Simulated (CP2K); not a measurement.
**A workflow on GeH3Cl (chlorogermane)**

Aim: a series of 8 runs (PBE/DZVP-MOLOPT-SR-GTH, UPBE/DZVP-MOLOPT-SR-GTH) of ClGeH3. The setting varied is the vacuum round the molecule. 

Program for the calculation: CP2K 2026.2.

6 further runs of the same task are left out: 3 that didn't finish, 3 set aside as unsound or not needed.

## 1. The molecule

GeH3Cl: 5 atoms, total charge 0, spin state singlet. As SMILES, `[Cl][GeH3]`. The shape is that of a PBE0-D4/def2-TZVP optimisation.

Bond lengths: Cl1–Ge2 2.155 Å, Ge2–H3 1.532 Å, Ge2–H4 1.532 Å, Ge2–H5 1.532 Å. Angles: Cl1–Ge2–H3 107.1°, Cl1–Ge2–H4 107.1°, Cl1–Ge2–H5 107.1°, H3–Ge2–H4 111.7°, H3–Ge2–H5 111.7°, H4–Ge2–H5 111.7°.

## 2. Energy and forces at PBE/DZVP-MOLOPT-SR-GTH (core potential) (run 1)

qs.inp

```
&FORCE_EVAL
  METHOD Quickstep
  &DFT
    BASIS_SET_FILE_NAME BASIS_MOLOPT
    POTENTIAL_FILE_NAME GTH_POTENTIALS
    CHARGE 0
    MULTIPLICITY 1
    &QS
      METHOD GPW
      EPS_DEFAULT 1.0E-10
    &END QS
    &MGRID
      CUTOFF 400
      REL_CUTOFF 50
      NGRIDS 4
    &END MGRID
    &POISSON
      PERIODIC NONE
      POISSON_SOLVER MULTIPOLE
    &END POISSON
    &SCF
      SCF_GUESS ATOMIC
      EPS_SCF 1.0E-06
      MAX_SCF 150
      ADDED_MOS 10
      &DIAGONALIZATION
        ALGORITHM STANDARD
      &END DIAGONALIZATION
      &MIXING
        METHOD PULAY_MIXING
        ALPHA 0.4
        NBUFFER 8
      &END MIXING
    &END SCF
    &XC
      &XC_FUNCTIONAL PBE
      &END XC_FUNCTIONAL
    &END XC
    &PRINT
      &MOMENTS
        PERIODIC F
        REFERENCE COM
        MAX_MOMENT 1
      &END MOMENTS
      &MO ON
        ENERGIES T
        OCCUPATION_NUMBERS T
        NDIGITS 6
        &EACH
          QS_SCF 0
        &END EACH
        ADD_LAST NUMERIC
      &END MO
      &HIRSHFELD OFF
      &END HIRSHFELD
    &END PRINT
  &END DFT
  &SUBSYS
    &CELL
      ABC [angstrom] 8.9 8.3 8.4
      PERIODIC NONE
    &END CELL
    &COORD
      Cl    -1.875800    -0.025100     0.641300
      Ge     0.161800    -0.013900    -0.060600
      H      0.160400     0.656200    -1.438100
      H      0.619000    -1.473700    -0.140600
      H      0.984500     0.782900     0.956700
    &END COORD
    &TOPOLOGY
      &CENTER_COORDINATES
      &END CENTER_COORDINATES
    &END TOPOLOGY
    &KIND Cl
      BASIS_SET DZVP-MOLOPT-SR-GTH-q7
      POTENTIAL GTH-PBE-q7
    &END KIND
    &KIND Ge
      BASIS_SET DZVP-MOLOPT-SR-GTH-q4
      POTENTIAL GTH-PBE-q4
    &END KIND
    &KIND H
      BASIS_SET DZVP-MOLOPT-SR-GTH-q1
      POTENTIAL GTH-PBE-q1
    &END KIND
  &END SUBSYS
  &PRINT
    &FORCES ON
    &END FORCES
  &END PRINT
&END FORCE_EVAL

&GLOBAL
  PROJECT qs
  RUN_TYPE ENERGY_FORCE
  PRINT_LEVEL MEDIUM
&END GLOBAL
```

Launch:

```console
$ OMP_NUM_THREADS=2 cp2k.psmp qs.inp > qs.out
```

What it wrote:

```text
CP2K| version string:                                       CP2K version 2026.2
[...]
 GLOBAL| Method name                                                        CP2K
[...]
 GLOBAL| Run type                                                   ENERGY_FORCE
[...]
 DFT| Spin restricted Kohn-Sham (RKS) calculation                            RKS
 DFT| Multiplicity                                                             1
[...]
 DFT| Charge                                                                   0
[...]
 FUNCTIONAL| PBE:
 QS| Method:                                                                 GPW
[...]
 QS| Density cutoff [a.u.]:                                                200.0
[...]
 QS| Relative density cutoff [a.u.]:                                        25.0
[...]
                             - Atoms:                                          5
[...]
                             - Spherical basis functions:                     41
[...]
 Number of electrons:                                                         14
[...]
     1 NoMix/Diag. 0.40E+00    0.8     0.90450633       -20.2433152421 -2.02E+01
[...]
    12 Pulay/Diag. 0.40E+00    0.8     0.00000059       -20.6643617657  3.13E-06
  *** SCF run converged in    12 steps ***
[...]
  Overlap energy of the core charge distribution:               0.00000207874739
  Self energy of the core charge distribution:                -46.30355387468160
  Core Hamiltonian energy:                                     11.23283088354598
  Hartree energy:                                              19.52468757450562
  Exchange-correlation energy:                                 -5.11832842779192
  Total energy:                                               -20.66436176567454
[...]
                     Mulliken Population Analysis
 #  Atom  Element  Kind  Atomic population                           Net charge
       1     Cl       1          7.312080                             -0.312080
       2     Ge       2          3.918857                              0.081143
       3     H        3          0.922779                              0.077221
       4     H        3          0.922847                              0.077153
       5     H        3          0.923438                              0.076562
 # Total charge                             14.000000                 -0.000000
[...]
  Dipole moment [Debye]
    X=  0.2162207E+01 Y=  0.2010042E-02 Z= -0.7581171E+00  Total=      2.2912628
  Decoupling Energy:                                               0.0001632171
 ENERGY| Total FORCE_EVAL ( QS ) energy [hartree]            -20.664361483018041
 FORCES| Atomic forces [hartree/bohr]
 FORCES|   Atom     x               y               z               |f|
 FORCES|      1 -6.67062266E-03 -2.71093314E-06  2.37710556E-03   7.08151431E-03
 FORCES|      2  9.99874108E-03 -4.27146910E-05 -3.63056688E-03   1.06375591E-02
 FORCES|      3 -2.41449379E-04 -1.38978884E-03  2.99275338E-03   3.30853194E-03
 FORCES|      4 -1.16149570E-03  3.11279053E-03  2.88135307E-04   3.33490016E-03
 FORCES|      5 -1.92531005E-03 -1.67610231E-03 -2.02901314E-03   3.26083303E-03
 FORCES| Sum    -1.36710805E-07  1.47375688E-06 -1.58577499E-06
 FORCES| Total atomic force                                       2.16917761E-06
[...]
```

Run time: 11 s. Hardware: 2 threads of Intel Xeon Platinum 8488C (Sapphire Rapids), shared host; peak memory 0.94 GiB.

## 3. The doublet cation: energy and gradient at UPBE/DZVP-MOLOPT-SR-GTH (core potential) (run 2)

molecule.inp

```
&GLOBAL
  PROJECT molecule
  RUN_TYPE ENERGY_FORCE
  PRINT_LEVEL MEDIUM
&END GLOBAL
&FORCE_EVAL
  METHOD Quickstep
  &DFT
    BASIS_SET_FILE_NAME BASIS_MOLOPT
    POTENTIAL_FILE_NAME GTH_POTENTIALS
    CHARGE 1
    MULTIPLICITY 2
    SPIN_POLARIZED T
    &QS
      METHOD GPW
      EPS_DEFAULT 1.0E-10
    &END QS
    &MGRID
      CUTOFF 400
      REL_CUTOFF 50
      NGRIDS 4
    &END MGRID
    &POISSON
      PERIODIC NONE
      POISSON_SOLVER MULTIPOLE
    &END POISSON
    &SCF
      SCF_GUESS ATOMIC
      EPS_SCF 1.0E-06
      MAX_SCF 100
      ADDED_MOS 10
      &DIAGONALIZATION
        ALGORITHM STANDARD
      &END DIAGONALIZATION
      &MIXING
        METHOD DIRECT_P_MIXING
        ALPHA 0.4
      &END MIXING
    &END SCF
    &XC
      &XC_FUNCTIONAL PBE
      &END XC_FUNCTIONAL
    &END XC
    &PRINT
      &MOMENTS
        PERIODIC F
        REFERENCE COM
        MAX_MOMENT 1
      &END MOMENTS
      &MO ON
        ENERGIES T
        OCCUPATION_NUMBERS T
        NDIGITS 6
        &EACH
          QS_SCF 0
        &END EACH
        ADD_LAST NUMERIC
      &END MO
      &HIRSHFELD OFF
      &END HIRSHFELD
    &END PRINT
  &END DFT
  &SUBSYS
    &CELL
      ABC 8.9 8.3 8.4
      PERIODIC NONE
    &END CELL
    &COORD
      Cl    -1.875800    -0.025100     0.641300
      Ge     0.161800    -0.013900    -0.060600
      H      0.160400     0.656200    -1.438100
      H      0.619000    -1.473700    -0.140600
      H      0.984500     0.782900     0.956700
    &END COORD
    &TOPOLOGY
      &CENTER_COORDINATES
      &END CENTER_COORDINATES
    &END TOPOLOGY
    &KIND Cl
      BASIS_SET DZVP-MOLOPT-SR-GTH-q7
      POTENTIAL GTH-PBE-q7
    &END KIND
    &KIND Ge
      BASIS_SET DZVP-MOLOPT-SR-GTH-q4
      POTENTIAL GTH-PBE-q4
    &END KIND
    &KIND H
      BASIS_SET DZVP-MOLOPT-SR-GTH-q1
      POTENTIAL GTH-PBE-q1
    &END KIND
  &END SUBSYS
  &PRINT
    &FORCES ON
    &END FORCES
  &END PRINT
&END FORCE_EVAL
```

Launch:

```console
$ OMP_NUM_THREADS=2 cp2k.psmp -i molecule.inp -o molecule.out
```

What it wrote:

```text
CP2K| version string:                                       CP2K version 2026.2
 CP2K| Input file name                                              molecule.inp

[... 237 lines left out ...]
  Decoupling Energy:                                               0.1044852109
[... 25 lines left out ...]
  Decoupling Energy:                                               0.1046011777
[... 25 lines left out ...]
  Decoupling Energy:                                               0.1044803239
[... 25 lines left out ...]
  Decoupling Energy:                                               0.1046004424
[... 25 lines left out ...]
  Decoupling Energy:                                               0.1044803110
[... 25 lines left out ...]
  Decoupling Energy:                                               0.1046004482
[... 25 lines left out ...]
  Decoupling Energy:                                               0.1044803109
[... 25 lines left out ...]
  Decoupling Energy:                                               0.1046004493
[... 9 lines left out ...]
  Overlap energy of the core charge distribution:               0.00000207874739
  Self energy of the core charge distribution:                -46.30355387468160
  Core Hamiltonian energy:                                     10.95400389140808
  Hartree energy:                                              19.87463583956077
  Exchange-correlation energy:                                 -4.78936962541301

  Total energy:                                               -20.26428169037838

 *******************************************************************************
 *   ___                                                                       *
 *  /   \                                                                      *
 * [ABORT]                                                                     *
 *  \___/     SCF run NOT converged. To continue the calculation regardless,   *
 *    |             please set the keyword IGNORE_CONVERGENCE_FAILURE.         *
 *  O/|                                                                        *
 * /| |                                                                        *
 * / \                                                            qs_scf.F:702 *
 *******************************************************************************

 ===== Routine Calling Stack =====

            4 scf_env_do_scf
            3 qs_energies
            2 qs_forces
            1 CP2K
```

Wall time 1.9 min (2 threads of Intel Xeon Platinum 8488C (Sapphire Rapids), shared host); peak memory 0.74 GiB.

No converged result was reached.

Runs 3 to 4 aren't shown in full; the table further down has their settings and results.

## 4. Energy and gradient at PBE/DZVP-MOLOPT-SR-GTH (core potential) (run 5)

job.inp

```
&GLOBAL
  PROJECT job
  RUN_TYPE ENERGY_FORCE
  PRINT_LEVEL MEDIUM
&END GLOBAL

&FORCE_EVAL
  METHOD QS
  &DFT
    BASIS_SET_FILE_NAME BASIS_MOLOPT
    POTENTIAL_FILE_NAME GTH_POTENTIALS
    &QS
      METHOD GPW
      EPS_DEFAULT 1.0E-10
    &END QS
    &MGRID
      CUTOFF 400
      REL_CUTOFF 50
      NGRIDS 4
    &END MGRID
    &POISSON
      PERIODIC NONE
      POISSON_SOLVER MULTIPOLE
    &END POISSON
    &SCF
      SCF_GUESS ATOMIC
      EPS_SCF 1.0E-06
      MAX_SCF 150
      ADDED_MOS 10
      &DIAGONALIZATION
        ALGORITHM STANDARD
      &END DIAGONALIZATION
      &MIXING
        METHOD PULAY_MIXING
        ALPHA 0.4
        NBUFFER 8
      &END MIXING
    &END SCF
    &XC
      &XC_FUNCTIONAL PBE
      &END XC_FUNCTIONAL
    &END XC
    &PRINT
      &MOMENTS
        PERIODIC F
        REFERENCE COM
        MAX_MOMENT 1
      &END MOMENTS
      &MO ON
        ENERGIES T
        OCCUPATION_NUMBERS T
        NDIGITS 6
        &EACH
          QS_SCF 0
        &END EACH
        ADD_LAST NUMERIC
      &END MO
      &HIRSHFELD OFF
      &END HIRSHFELD
    &END PRINT
  &END DFT
  &SUBSYS
    &CELL
      ABC 11.9 11.3 11.4
      PERIODIC NONE
    &END CELL
    &COORD
      Cl    -1.875800    -0.025100     0.641300
      Ge     0.161800    -0.013900    -0.060600
      H      0.160400     0.656200    -1.438100
      H      0.619000    -1.473700    -0.140600
      H      0.984500     0.782900     0.956700
    &END COORD
    &TOPOLOGY
      &CENTER_COORDINATES
      &END CENTER_COORDINATES
    &END TOPOLOGY
    &KIND Cl
      BASIS_SET DZVP-MOLOPT-SR-GTH-q7
      POTENTIAL GTH-PBE-q7
    &END KIND
    &KIND Ge
      BASIS_SET DZVP-MOLOPT-SR-GTH-q4
      POTENTIAL GTH-PBE-q4
    &END KIND
    &KIND H
      BASIS_SET DZVP-MOLOPT-SR-GTH-q1
      POTENTIAL GTH-PBE-q1
    &END KIND
  &END SUBSYS
  &PRINT
    &FORCES ON
    &END FORCES
  &END PRINT
&END FORCE_EVAL
```

Launch:

```console
$ OMP_NUM_THREADS=2 cp2k.psmp -i job.inp -o job.out
```

What it wrote, cut to the lines that bear on the results:

```text
CP2K| version string:                                       CP2K version 2026.2
[...]
 GLOBAL| Method name                                                        CP2K
[...]
 GLOBAL| Run type                                                   ENERGY_FORCE
[...]
 DFT| Spin restricted Kohn-Sham (RKS) calculation                            RKS
 DFT| Multiplicity                                                             1
[...]
 DFT| Charge                                                                   0
[...]
 FUNCTIONAL| PBE:
 QS| Method:                                                                 GPW
[...]
 QS| Density cutoff [a.u.]:                                                200.0
[...]
 QS| Relative density cutoff [a.u.]:                                        25.0
[...]
                             - Atoms:                                          5
[...]
                             - Spherical basis functions:                     41
[...]
 Number of electrons:                                                         14
[...]
     1 NoMix/Diag. 0.40E+00    1.9     0.90479388       -20.2433280146 -2.02E+01
[...]
    14 Pulay/Diag. 0.40E+00    2.5     0.00000098       -20.6642724193 -1.50E-06
  *** SCF run converged in    14 steps ***
[...]
  Overlap energy of the core charge distribution:               0.00000207874739
  Self energy of the core charge distribution:                -46.30355387468160
  Core Hamiltonian energy:                                     11.23320929259516
  Hartree energy:                                              19.52442884268252
  Exchange-correlation energy:                                 -5.11835875861092
  Total energy:                                               -20.66427241926745
[...]
                     Mulliken Population Analysis
 #  Atom  Element  Kind  Atomic population                           Net charge
       1     Cl       1          7.310468                             -0.310468
       2     Ge       2          3.920258                              0.079742
       3     H        3          0.923034                              0.076966
       4     H        3          0.923063                              0.076937
[...]
 ENERGY| Total FORCE_EVAL ( QS ) energy [hartree]            -20.664270665757922
[...]
```

Wall time 39 s (2 threads of Intel Xeon Platinum 8488C (Sapphire Rapids), shared host); peak memory 2 GiB.

Runs 6 to 7 aren't shown in full; the table further down has their settings and results.

## 5. The doublet cation: energy and forces at UPBE/DZVP-MOLOPT-SR-GTH (core potential) (run 8)

run.inp

```
&GLOBAL
  PROJECT_NAME run
  RUN_TYPE ENERGY_FORCE
  PRINT_LEVEL MEDIUM
&END GLOBAL

&FORCE_EVAL
  METHOD Quickstep
  &DFT
    BASIS_SET_FILE_NAME BASIS_MOLOPT
    POTENTIAL_FILE_NAME GTH_POTENTIALS
    CHARGE 1
    MULTIPLICITY 2
    UKS T
    &QS
      METHOD GPW
      EPS_DEFAULT 1.0E-10
    &END QS
    &MGRID
      CUTOFF 400
      REL_CUTOFF 50
      NGRIDS 4
    &END MGRID
    &POISSON
      PERIODIC NONE
      POISSON_SOLVER MULTIPOLE
    &END POISSON
    &SCF
      SCF_GUESS ATOMIC
      EPS_SCF 1.0E-06
      MAX_SCF 100
      ADDED_MOS 10
      &DIAGONALIZATION
        ALGORITHM STANDARD
      &END DIAGONALIZATION
      &MIXING
        METHOD DIRECT_P_MIXING
        ALPHA 0.4
      &END MIXING
    &END SCF
    &XC
      &XC_FUNCTIONAL PBE
      &END XC_FUNCTIONAL
    &END XC
    &PRINT
      &MOMENTS
        PERIODIC F
        REFERENCE COM
        MAX_MOMENT 1
      &END MOMENTS
      &MO ON
        ENERGIES T
        OCCUPATION_NUMBERS T
        NDIGITS 6
        &EACH
          QS_SCF 0
        &END EACH
        ADD_LAST NUMERIC
      &END MO
      &HIRSHFELD OFF
      &END HIRSHFELD
    &END PRINT
  &END DFT
  &SUBSYS
    &CELL
      ABC [angstrom] 14.9 14.3 14.4
      PERIODIC NONE
    &END CELL
    &COORD
      Cl    -1.875800    -0.025100     0.641300
      Ge     0.161800    -0.013900    -0.060600
      H      0.160400     0.656200    -1.438100
      H      0.619000    -1.473700    -0.140600
      H      0.984500     0.782900     0.956700
    &END COORD
    &TOPOLOGY
      &CENTER_COORDINATES
      &END CENTER_COORDINATES
    &END TOPOLOGY
    &KIND Cl
      BASIS_SET DZVP-MOLOPT-SR-GTH-q7
      POTENTIAL GTH-PBE-q7
    &END KIND
    &KIND Ge
      BASIS_SET DZVP-MOLOPT-SR-GTH-q4
      POTENTIAL GTH-PBE-q4
    &END KIND
    &KIND H
      BASIS_SET DZVP-MOLOPT-SR-GTH-q1
      POTENTIAL GTH-PBE-q1
    &END KIND
  &END SUBSYS
  &PRINT
    &FORCES ON
    &END FORCES
  &END PRINT
&END FORCE_EVAL
```

Launch:

```console
$ OMP_NUM_THREADS=2 cp2k.psmp -i run.inp -o run.out
```

What it wrote:

```text
CP2K| version string:                                       CP2K version 2026.2
 CP2K| Input file name                                                   run.inp

[... 237 lines left out ...]
  Decoupling Energy:                                               0.0549762249
[... 25 lines left out ...]
  Decoupling Energy:                                               0.0550065566
[... 25 lines left out ...]
  Decoupling Energy:                                               0.0549752215
[... 25 lines left out ...]
  Decoupling Energy:                                               0.0550063140
[... 25 lines left out ...]
  Decoupling Energy:                                               0.0549752188
[... 25 lines left out ...]
  Decoupling Energy:                                               0.0550063119
[... 25 lines left out ...]
  Decoupling Energy:                                               0.0549752188
[... 25 lines left out ...]
  Decoupling Energy:                                               0.0550063119
[... 9 lines left out ...]
  Overlap energy of the core charge distribution:               0.00000207874739
  Self energy of the core charge distribution:                -46.30355387468160
  Core Hamiltonian energy:                                     10.95516120447766
  Hartree energy:                                              19.87393792114240
  Exchange-correlation energy:                                 -4.78956514171603

  Total energy:                                               -20.26401781203018

 *******************************************************************************
 *   ___                                                                       *
 *  /   \                                                                      *
 * [ABORT]                                                                     *
 *  \___/     SCF run NOT converged. To continue the calculation regardless,   *
 *    |             please set the keyword IGNORE_CONVERGENCE_FAILURE.         *
 *  O/|                                                                        *
 * /| |                                                                        *
 * / \                                                            qs_scf.F:702 *
 *******************************************************************************

 ===== Routine Calling Stack =====

            4 scf_env_do_scf
            3 qs_energies
            2 qs_forces
            1 CP2K
```

Run time: 14 min. Hardware: 2 threads of Intel Xeon Platinum 8488C (Sapphire Rapids), shared host; peak memory 2.9 GiB.

The run stopped without converging.

## 6. All runs side by side

```
run                                     level  vacuum round the molecule  iteration cap  partner    energy (Eh)  wall time
  1   PBE/DZVP-MOLOPT-SR-GTH (core potential)                          3            150     base     -20.664361       11 s
  2  UPBE/DZVP-MOLOPT-SR-GTH (core potential)                          3            100   cation  not converged    1.9 min
  3   PBE/DZVP-MOLOPT-SR-GTH (core potential)                        3.5            150     base     -20.664321       22 s
  4  UPBE/DZVP-MOLOPT-SR-GTH (core potential)                        3.5            100   cation  not converged    4.1 min
  5   PBE/DZVP-MOLOPT-SR-GTH (core potential)                        4.5            150     base     -20.664271       39 s
  6  UPBE/DZVP-MOLOPT-SR-GTH (core potential)                        4.5            100   cation  not converged    6.7 min
  7   PBE/DZVP-MOLOPT-SR-GTH (core potential)                          6            150     base     -20.664234       98 s
  8  UPBE/DZVP-MOLOPT-SR-GTH (core potential)                          6            100   cation  not converged     14 min
```

Convergence of the total energy of singlet GeH3Cl with the vacuum round the molecule, against the last point:

```csv
vacuum round the molecule,from the last (mEh),wall time
3 Å,-0.128,11 s
3.5 Å,-0.087,22 s
4.5 Å,-0.037,39 s
6 Å,+0.000,98 s
```

Convergence of the dipole moment of singlet GeH3Cl with the vacuum round the molecule, against the last point:

| vacuum round the molecule | from the last (D) | wall time |
| --- | --- | --- |
| 3 Å | +0.0343 | 11 s |
| 3.5 Å | +0.0223 | 22 s |
| 4.5 Å | +0.0089 | 39 s |
| 6 Å | +0.0000 | 98 s |

## 7. Outcome

| quantity | value |
| --- | --- |
| run 7, PBE/DZVP-MOLOPT-SR-GTH: total energy | -20.66423 Eh |
| run 7, PBE/DZVP-MOLOPT-SR-GTH: dipole moment | 2.26 D |
| run 7, PBE/DZVP-MOLOPT-SR-GTH: HOMO energy | -7.08 eV |
| run 7, PBE/DZVP-MOLOPT-SR-GTH: LUMO energy | -0.91 eV |
| run 7, PBE/DZVP-MOLOPT-SR-GTH: HOMO–LUMO gap | 6.17 eV |
| run 7, PBE/DZVP-MOLOPT-SR-GTH: largest force on an atom | 0.540 eV/Å |

In words: For the total energy of singlet GeH3Cl to stay within 0.1 mEh of the last point, 3.5 Å is the first point of the series from which all later ones do (22 s against 98 s). For the dipole moment of singlet GeH3Cl to stay within 0.02 D of the last point, 4.5 Å is the first point of the series from which all later ones do (39 s against 98 s). Over the runs the total energy spans 0.003 eV. All runs together took 29 min, the longest 14 min. 4 of the 8 runs did not end normally.
